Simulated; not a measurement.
# CdMoO4: a Cd atom hops into a vacancy

Aim: the barrier for Cd9 to jump 3.78 Å into the empty Cd site beside it, in one cell of CdMoO4 with one Cd atom removed. The band relaxes its own ends first.

Method: DFT PBE, plane waves, PAW, scalar-relativistic, no spin polarisation.

### Step 1. The structure to begin with

The cell holds 11 atoms (CdMo2O8): a = 5.181 Å, b = 5.181 Å, c = 6.698 Å, α = 67.25°, β = 67.25°, γ = 90.00°.

The empty site lies at (2.58, 0.01, 2.80) Å, and Cd9 starts at (2.58, 2.58, 0.03) Å. All atoms were shaken by about 0.02 Å to break the symmetry.

Coordinates:

```
CELL_PARAMETERS angstrom
0.00000 5.18090 0.00000
5.18090 0.00000 0.00000
2.59045 2.59045 -5.60680
ATOMIC_POSITIONS crystal
O 0.23375 0.34509 0.81363
O 0.08873 0.20723 0.31178
O 0.95138 0.84376 0.80787
O 0.60035 0.48843 0.30553
O 0.51726 0.90964 0.69456
O 0.65249 0.04760 0.19237
O 0.79795 0.40297 0.69049
O 0.16250 0.76147 0.19132
Cd 0.50163 0.50015 0.99430
Mo 0.00923 0.00207 0.99203
Mo 0.74509 0.24589 0.50282
```

### Step 2. The band

crystal.atoms is the first end and neb.final_atoms the second, which differs in Cd9 alone.

The input, input.yaml:

```yaml
crystal:
  lattice:
    - [0.0, 5.180903, 2.3e-07]
    - [5.180903, 0.0, 2.3e-07]
    - [2.59045175, 2.59045175, -5.60679977]
  atoms:
    - { symbol: O, position: [0.23374616, 0.3450893, 0.81362838] }
    - { symbol: O, position: [0.08872794, 0.20722597, 0.31177892] }
    - { symbol: O, position: [0.95138277, 0.84376169, 0.80786638] }
    - { symbol: O, position: [0.60034754, 0.48842994, 0.30553157] }
    - { symbol: O, position: [0.51726302, 0.90964303, 0.69455693] }
    - { symbol: O, position: [0.65249428, 0.04760218, 0.19237036] }
    - { symbol: O, position: [0.79794815, 0.40296597, 0.69049294] }
    - { symbol: O, position: [0.16249644, 0.76146745, 0.19132218] }
    - { symbol: Cd, position: [0.50163303, 0.50015094, -0.0057023] }
    - { symbol: Mo, position: [0.00923417, 0.00206655, -0.00797368] }
    - { symbol: Mo, position: [0.74509321, 0.24589002, 0.50282262] }
kpoints:
  mp_grid: { grid: [3, 3, 3] }
magnetization:
  spin_polarized: false
scf:
  occupations: { method: fermi_dirac, width: 0.1 }
hamiltonian:
  pseudopotentials: { kind: paw }
  xc: pbe
basis:
  ecutwfc: 420
neb:
  images: 3
  relax_end_points: true
  climbing: true
  f_tol: 0.05
  max_iterations: 40
  order_check: false
  final_atoms:
    - { symbol: O, position: [0.23374616, 0.3450893, 0.81362838] }
    - { symbol: O, position: [0.08872794, 0.20722597, 0.31177892] }
    - { symbol: O, position: [0.95138277, 0.84376169, 0.80786638] }
    - { symbol: O, position: [0.60034754, 0.48842994, 0.30553157] }
    - { symbol: O, position: [0.51726302, 0.90964303, 0.69455693] }
    - { symbol: O, position: [0.65249428, 0.04760218, 0.19237036] }
    - { symbol: O, position: [0.79794815, 0.40296597, 0.69049294] }
    - { symbol: O, position: [0.16249644, 0.76146745, 0.19132218] }
    - { symbol: Cd, position: [0.25244909, 0.74762593, -0.49979616] }
    - { symbol: Mo, position: [0.00923417, 0.00206655, -0.00797368] }
    - { symbol: Mo, position: [0.74509321, 0.24589002, 0.50282262] }
```

Started as:

```sh
$ dft run input.yaml --threads 4 --pin off --max-ram 8192MiB --backend cpu --events-out ev --progress --plain --runs-dir out
```

What it wrote (excerpt; [...] marks lines left out):

```text
Warning: neb: disabling space-group detection — the band's intermediate images generally break the endpoint symmetry, so no spatial operation reduces the k-mesh or symmetrises the density, except that a semilocal band can use its path's symmetry ahead of convergence; time reversal is [...]
Warning: RAYON_NUM_THREADS=4 ignored (pool sized by the plan → 4); use --threads N
[...]
Pseudopotentials: kind: paw
Pseudopotential: O, paw, valence charge 6, recommended cutoff 420 eV (normal), O.paw
Pseudopotential: Cd, paw, valence charge 20, recommended cutoff 420 eV (normal), Cd.paw
Pseudopotential: Mo, paw, valence charge 14, recommended cutoff 420 eV (normal), Mo.paw
Functional definition: PBE
[...]
parallel-image band execution: 3 concurrent image workers
NEB image 0
Crystal: 11 atoms, lattice volume = 150.496 Å³
Basis set: ecut = 420 eV, 2971 PW (Γ), exchange–correlation on 72×72×90 points (8 copies of the dense FFT grid, shifted against one another)
Bands: 59, of which v1, the nominal top of the filled ones, is band 48 counted from 1 (47 counted from 0)
Symmetry: 1 space group operations
k-points: 14 of 27 (time reversal used)
[...]
SCF iter   1: F=—  HF=-22700.820930 eV  |F-HF|=—  |Δ(HF+E_count)|=         —  Δρ=8.38e-3  dr2=3.77e-2  ethr=1.77e-3  ⟨swp⟩=5.1  Hψ=2946  notcnv=0  defer=71
[...]
NSCF: frozen V_eff on 14 k-points
NEB image 4
[...]
NSCF: frozen V_eff on 14 k-points
NEB end point (image 0): max|allowed force component| = 1.704e0 eV/Å (the criterion of neb.relax_end_points is 1.000e-2)
NEB end point (image 4): max|allowed force component| = 1.963e0 eV/Å (the criterion of neb.relax_end_points is 1.000e-2)
NEB image 0, for its relaxation
[...]
NEB image 0, for its relaxation
[...]
NEB image 0, for its relaxation
[...]
SCF iter   4: F=—  HF=-22701.324302 eV  |F-HF|=—  |Δ(HF+E_count)|=   1.56e-3  Δρ=8.23e-4  dr2=1.71e-3  ethr=1.27e-5  ⟨swp⟩=2.0  Hψ=925  notcnv=0  defer=82
```

### Step 3. More of the same log

The log, continued (excerpt; [...] marks lines left out):

```text
SCF iter   5: F=—  HF=-22701.324254 eV  |F-HF|=—  |Δ(HF+E_count)|=   4.81e-5  Δρ=3.84e-4  dr2=2.95e-4  ethr=1.78e-6  ⟨swp⟩=1.5  Hψ=777  notcnv=0  defer=82
[...]
NEB image 0, for its relaxation
[...]
NEB image 0, for its relaxation
[...]
NEB image 0
[...]
NSCF: frozen V_eff on 14 k-points
NEB end point (image 0): relaxed in 43 SCF iterations, 0.521667 eV lower, largest move of an atom 0.183 Å; not tested for a saddle point
NEB image 4, for its relaxation
[...]
NEB image 4, for its relaxation
[...]
NEB image 4, for its relaxation
[...]
NEB image 4, for its relaxation
[...]
NEB image 4, for its relaxation
[...]
SCF iter   6: F=—  HF=-22701.336026 eV  |F-HF|=—  |Δ(HF+E_count)|=   3.65e-5  Δρ=4.03e-5  dr2=3.11e-6  ethr=4.56e-8  ⟨swp⟩=1.0  Hψ=742  notcnv=0  defer=47
```

### Step 4. The log goes on

The log, continued (excerpt; [...] marks lines left out):

```text
SCF iter   7: F=—  HF=-22701.336026 eV  |F-HF|=—  |Δ(HF+E_count)|=   2.62e-8  Δρ=1.85e-5  dr2=6.81e-7  ethr=3.24e-9  ⟨swp⟩=1.9  Hψ=1021  notcnv=0  defer=47
[...]
NEB image 4, for its relaxation
[...]
NEB image 4
[...]
NSCF: frozen V_eff on 14 k-points
NEB end point (image 4): relaxed in 50 SCF iterations, 0.575253 eV lower, largest move of an atom 0.184 Å; not tested for a saddle point
NEB image 1
[...]
NEB image 2
[...]
NEB image 3
[...]
SCF iter  11: F=-22698.096108 eV  HF=-22698.096108 eV  |F-HF|=2.43e-8  |Δ(HF+E_count)|=   1.04e-8  Δρ=3.75e-6  dr2=2.82e-8  ethr=1.04e-10  ⟨swp⟩=4.0  Hψ=2217  notcnv=0
[...]
NEB iter   1: max|band force component| = 2.559e1 eV/Å  barrier→ = 11.2932 eV  barrier← = 11.2932 eV  Δτ_max = 0.1994 Å  (57 SCF iters)
[...]
NEB iter   4: max|band force component| = 1.463e0 eV/Å  barrier→ = 2.0131 eV  barrier← = 2.0131 eV  Δτ_max = 0.1095 Å  (33 SCF iters)
[...]
    - [2.59045175, 2.59045175, -5.60679977]
  atoms:
    - { symbol: O, position: [0.15578466489079806, 0.2624443265397453, 0.8009290917365349] }
    - { symbol: O, position: [0.11845555367784347, 0.24551981478902887, 0.24992334592618076] }
    - { symbol: O, position: [0.954516742404816, 0.7647097191364378, 0.85899045797197] }
    - { symbol: O, position: [0.6109150751215777, 0.5013011835359166, 0.2952607668478917] }
    - { symbol: O, position: [0.5964028169337776, 0.9879417264884662, 0.6989609217119238] }
    - { symbol: O, position: [0.6334705057655411, 0.0053154722294430495, 0.24972045890879088] }
    - { symbol: O, position: [0.7974886583052668, 0.4857452035092912, 0.6410394852238441] }
    - { symbol: O, position: [0.14084988721486527, 0.7491817173541825, 0.20493239151814216] }
    - { symbol: Cd, position: [0.3759344306614911, 0.6252947673295969, -0.25007342150966144] }
    - { symbol: Mo, position: [-0.05649422394611492, -0.06052179941196145, 0.0501999086192131] }
    - { symbol: Mo, position: [0.8084506289701376, 0.31109840349985307, 0.4497639630451708] }
```

Wall time 3.9 min (4 threads of Arm Neoverse V1, shared host); peak memory 0.91 GiB.

### Step 5. Images and barrier

Images 0 and 4 are the ends. Energies count from image 0; the path length is the program's own measure over all atoms.

| image | path (Å) | energy (eV) | Cd9 x y z (Å) | band force (eV/Å) |
| --- | --- | --- | --- | --- |
| 0 | 0.000 | 0.0000 | 2.59 2.59 0.00 | - |
| 1 | 1.200 | 0.9103 | 2.55 1.98 0.54 | 0.013 |
| 2* | 2.400 | 1.6289 | 2.59 1.30 1.40 | 0.026 |
| 3 | 3.600 | 0.9100 | 2.63 0.62 2.26 | 0.015 |
| 4 | 4.799 | 0.0000 | 2.59 0.01 2.80 | - |

The star marks the climbing image.

image, energy (eV) and a bar:
```
        0      0.000 
        1      0.910 #################
        2      1.629 ##############################
        3      0.910 #################
        4      0.000
```

How the highest energy settled:

```csv
iteration,highest image above image 0 (eV),largest band force (eV/Å)
1,11.2932,25.591
2,4.0084,7.699
3,2.6918,3.956
4,2.0131,1.463
5,1.8062,0.447
6,1.7482,0.453
7,1.7035,0.299
8,1.6609,0.171
9,1.6373,0.121
10,1.6315,0.095
11,1.6296,0.067
12,1.6289,0.026
```

Positions of all images (Å):

```xyz
11
Lattice="0.000 5.181 0.000 5.181 0.000 0.000 2.590 2.590 -5.607" Properties=species:S:1:pos:R:3 pbc="T T T" image=0 dE=0.0000
O     3.811    3.449   -4.616
O     1.801    1.225   -1.760
O     6.554    6.918   -4.616
O     3.383    3.967   -1.758
O     6.553    4.394   -3.843
O     0.858    3.967   -0.990
O     3.811    5.974   -3.844
O     4.326    1.224   -0.987
Cd    2.591    2.594    0.002
Mo    0.001    0.004    0.001
Mo    2.591    5.185   -2.801
11
Lattice="0.000 5.181 0.000 5.181 0.000 0.000 2.590 2.590 -5.607" Properties=species:S:1:pos:R:3 pbc="T T T" image=1 dE=0.9103
O     3.604    3.081   -4.556
O     1.857    1.295   -1.500
O     6.322    7.014   -4.815
O     3.407    3.944   -1.666
O     6.801    4.657   -3.765
O     0.745    3.921   -1.238
O     4.036    5.897   -3.662
O     4.337    1.279   -1.093
Cd    2.552    1.976    0.545
Mo   -0.125   -0.115   -0.189
Mo    2.746    5.311   -2.581
11
Lattice="0.000 5.181 0.000 5.181 0.000 0.000 2.590 2.590 -5.607" Properties=species:S:1:pos:R:3 pbc="T T T" image=2 dE=1.6289
O     3.434    2.882   -4.491
O     1.919    1.261   -1.401
O     6.187    7.170   -4.816
O     3.362    3.930   -1.655
O     6.929    4.901   -3.919
O     0.674    3.929   -1.400
O     4.177    5.792   -3.594
O     4.412    1.261   -1.149
Cd    2.592    1.300    1.402
Mo   -0.184   -0.163   -0.281
Mo    2.777    5.354   -2.522
11
Lattice="0.000 5.181 0.000 5.181 0.000 0.000 2.590 2.590 -5.607" Properties=species:S:1:pos:R:3 pbc="T T T" image=3 dE=0.9100
O     3.564    3.124   -4.645
O     1.848    1.270   -1.565
O     6.329    7.065   -4.748
O     3.437    3.912   -1.710
O     6.761    4.701   -3.854
O     0.736    3.896   -1.303
O     4.043    5.949   -3.595
O     4.367    1.247   -1.138
Cd    2.631    0.625    2.259
Mo   -0.153   -0.120   -0.222
Mo    2.719    5.307   -2.614
11
Lattice="0.000 5.181 0.000 5.181 0.000 0.000 2.590 2.590 -5.607" Properties=species:S:1:pos:R:3 pbc="T T T" image=4 dE=0.0000
O     3.812    3.385   -4.566
O     1.736    1.225   -1.815
O     6.552    6.989   -4.566
O     3.448    3.967   -1.815
O     6.554    4.331   -3.794
O     0.791    3.967   -1.044
O     3.811    6.043   -3.794
O     4.393    1.226   -1.044
Cd    2.592    0.006    2.802
Mo    0.001    0.006   -0.002
Mo    2.592    5.187   -2.804
```

### Step 6. Results

| quantity | value |
| --- | --- |
| relaxation of the ends | 0.522 eV lower, moves up to 0.18 Å; 0.575 eV lower, moves up to 0.18 Å |
| barrier forwards | 1.63 eV |
| barrier backwards | 1.63 eV |
| second end relative to first | 0.000 eV |
| highest image | 2 of 0 to 4, climbing |
| band iterations | 12 |

In words: The top lies 1.63 eV above the first end, or 63 kT at room temperature, which at an assumed attempt frequency of 10^13 s⁻¹ means a rate near 10^-14 s⁻¹. The ends differ by 1 meV at most. The input switches the test of curvatures off, so the top was not shown to be a first-order saddle. In 11 atoms the vacancy feels its images, and neither cell size nor mesh was tested.
